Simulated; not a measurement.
**CHClGaNO (SMILES O=C=[N][GaH][Cl]): CAM-B3LYP/6-31G(d) (spherical functions)**

Aim: the energy change on altering one bond length of CHClGaNO at CAM-B3LYP/6-31G* (spherical functions), from 2 runs. 

The results are computed with an electronic-structure code.

153 further runs of the same task are left out: 153 set aside as unsound or not needed. Runs told in other sessions of the task aren't counted.

## (1) The molecule

CHClGaNO has 6 atoms, charge 0, and is taken as a singlet. As SMILES, `O=C=[N][GaH][Cl]`. The coordinates come from a PBE0-D4/def2-TZVP relaxation. This is one conformer, not always the lowest.

Bond lengths: O1–C2 1.163 Å, C2–N3 1.203 Å, N3–Ga4 1.824 Å, Ga4–Cl5 2.132 Å, Ga4–H6 1.540 Å. Angles: O1–C2–N3 176.4°, C2–N3–Ga4 142.4°, N3–Ga4–Cl5 115.2°, N3–Ga4–H6 121.8°, Cl5–Ga4–H6 123.0°.

## (2) The energy at CAM-B3LYP/6-31G(d) (spherical functions)

Input file input.yaml:

```yaml
crystal:
  periodic: [false, false, false]
  atoms:
    - {symbol: O, position_ang: [-0.700200, -2.626600, -0.696700]}
    - {symbol: C, position_ang: [-0.691800, -1.486000, -0.467600]}
    - {symbol: N, position_ang: [-0.756800, -0.304700, -0.247900]}
    - {symbol: Ga, position_ang: [0.248500, 1.124400, 0.275700]}
    - {symbol: Cl, position_ang: [2.297400, 0.694600, 0.677800]}
    - {symbol: H, position_ang: [-0.354900, 2.534400, 0.412700]}
basis:
  gaussian:
    orbitals: 6-31G_st_-spherical.json
output: {orbitals: {seedname: orbitals}}
accuracy: high
hamiltonian:
  xc: {name: CAM-B3LYP}
```

The basis set 6-31G* is read from a file made from the Basis Set Exchange's data (not shown).

Started as:

```sh
dft run input.yaml --threads 1 --pin off --max-ram 3480MiB --events-out events.jsonl --progress --plain --runs-dir runs
```

What it wrote:

```text
Warning: RAYON_NUM_THREADS=1 ignored (pool sized by the plan → 1); use --threads N
Functional definition: CAM-B3LYP
  name "CAM-B3LYP"
  parameter alpha = 0.19
  parameter beta = 0.46
  parameter omega = 0.33/bohr
  parameter ac = 0.81
  exchange = (1 - alpha - beta)*b88_x + beta*b88_x_sr(omega) + alpha*exact_x + beta*exact_x_lr(omega)
  correlation = (1 - ac)*vwn5_c + ac*lyp_c
1936 factors; integrals over basis functions are off by at most 5.4e-9 eV
426 factors; integrals over basis functions are off by at most 2.2e-9 eV
mean field evaluation 1: about -69481.0115 eV, gradient 5.4e1 eV
mean field evaluation 2: about -69478.8833 eV, gradient 6.6e1 eV
mean field evaluation 4: about -69486.2612 eV, gradient 1.4e0 eV
mean field evaluation 8: about -69486.4019 eV, gradient 1.2e-1 eV
mean field evaluation 16: about -69486.4019 eV, gradient 6.4e-5 eV
mean field -69486.40192019 eV, -2553.5781709920 hartree, gradient 4.5e-8 eV, S^2 0.000000; 0 other end points of the search recorded, 0 dependent functions left out
reference -69486.40193909 eV, -2553.5781716867 hartree; 35, 35 occupied and 59, 59 virtual orbitals, 1936 factors
Total energy: -69486.40193909 eV, -2553.5781716867 hartree
```

It took 9.3 s on 1 thread of Arm Neoverse V2, shared host; peak memory 0.4 GiB.

## (3) The distorted shape, same level

Input file in.yaml:

```yaml
crystal:
  periodic: [false, false, false]
  atoms:
    - symbol: O
      position_ang: [-0.706920, -3.539041, -0.879972]
    - symbol: C
      position_ang: [-0.691800, -1.486000, -0.467600]
    - symbol: N
      position_ang: [-0.756800, -0.304700, -0.247900]
    - symbol: Ga
      position_ang: [0.248500, 1.124400, 0.275700]
    - symbol: Cl
      position_ang: [2.297400, 0.694600, 0.677800]
    - symbol: H
      position_ang: [-0.354900, 2.534400, 0.412700]
basis:
  gaussian:
    orbitals: 6-31G_st_-spherical.json
hamiltonian:
  xc: {name: CAM-B3LYP}
accuracy: high
output: {orbitals: {seedname: orbitals}}
```

The basis set 6-31G* is read from a file made from the Basis Set Exchange's data (not shown).

Started as:

```sh
dft run in.yaml --threads 1 --pin off --max-ram 3480MiB --events-out events.jsonl --progress --plain --runs-dir runs
```

What it wrote:

```text
Warning: RAYON_NUM_THREADS=1 ignored (pool sized by the plan → 1); use --threads N
Functional definition: CAM-B3LYP
  name "CAM-B3LYP"
  parameter alpha = 0.19
  parameter beta = 0.46
  parameter omega = 0.33/bohr
  parameter ac = 0.81
  exchange = (1 - alpha - beta)*b88_x + beta*b88_x_sr(omega) + alpha*exact_x + beta*exact_x_lr(omega)
  correlation = (1 - ac)*vwn5_c + ac*lyp_c
1929 factors; integrals over basis functions are off by at most 1.0e-8 eV
445 factors; integrals over basis functions are off by at most 2.3e-9 eV
mean field evaluation 1: about -69470.7322 eV, gradient 6.1e1 eV
mean field evaluation 2: about -69334.0852 eV, gradient 1.7e2 eV
mean field evaluation 4: about -69477.6578 eV, gradient 2.0e1 eV
mean field evaluation 8: about -69479.1168 eV, gradient 9.5e-1 eV
mean field evaluation 16: about -69479.2160 eV, gradient 4.3e-3 eV
mean field evaluation 32: about -69479.2160 eV, gradient 2.7e-8 eV
mean field -69479.21603736 eV, -2553.3140946690 hartree, gradient 2.7e-8 eV, S^2 0.000000; 0 other end points of the search recorded, 0 dependent functions left out
reference -69479.21605724 eV, -2553.3140953995 hartree; 35, 35 occupied and 59, 59 virtual orbitals, 1929 factors
Total energy: -69479.21605724 eV, -2553.3140953995 hartree
```

It took 11 s on 1 thread of Arm Neoverse V2, shared host; peak memory 0.4 GiB.

## (4) Results

Level: CAM-B3LYP/6-31G* (spherical functions).

```
                                                         quantity           value
                                        first shape: total energy  -2553.57817 Eh
                                         first shape: HOMO energy       -10.00 eV
                                         first shape: LUMO energy        -0.89 eV
                                       first shape: HOMO–LUMO gap         9.11 eV
                                    distorted shape: total energy  -2553.31410 Eh
                                     distorted shape: HOMO energy        -8.76 eV
                                     distorted shape: LUMO energy        -1.88 eV
                                   distorted shape: HOMO–LUMO gap         6.88 eV
energy change with the O1–C2 bond stretched from 1.163 to 2.094 Å        7.186 eV
```

**Reading.** With the O1–C2 bond stretched from 1.163 to 2.094 Å the energy rises by 7.19 eV (166 kcal/mol). The first shape isn't relaxed at this level, so the change isn't measured from a minimum. A restricted reference can't describe the breaking bond well at this length.
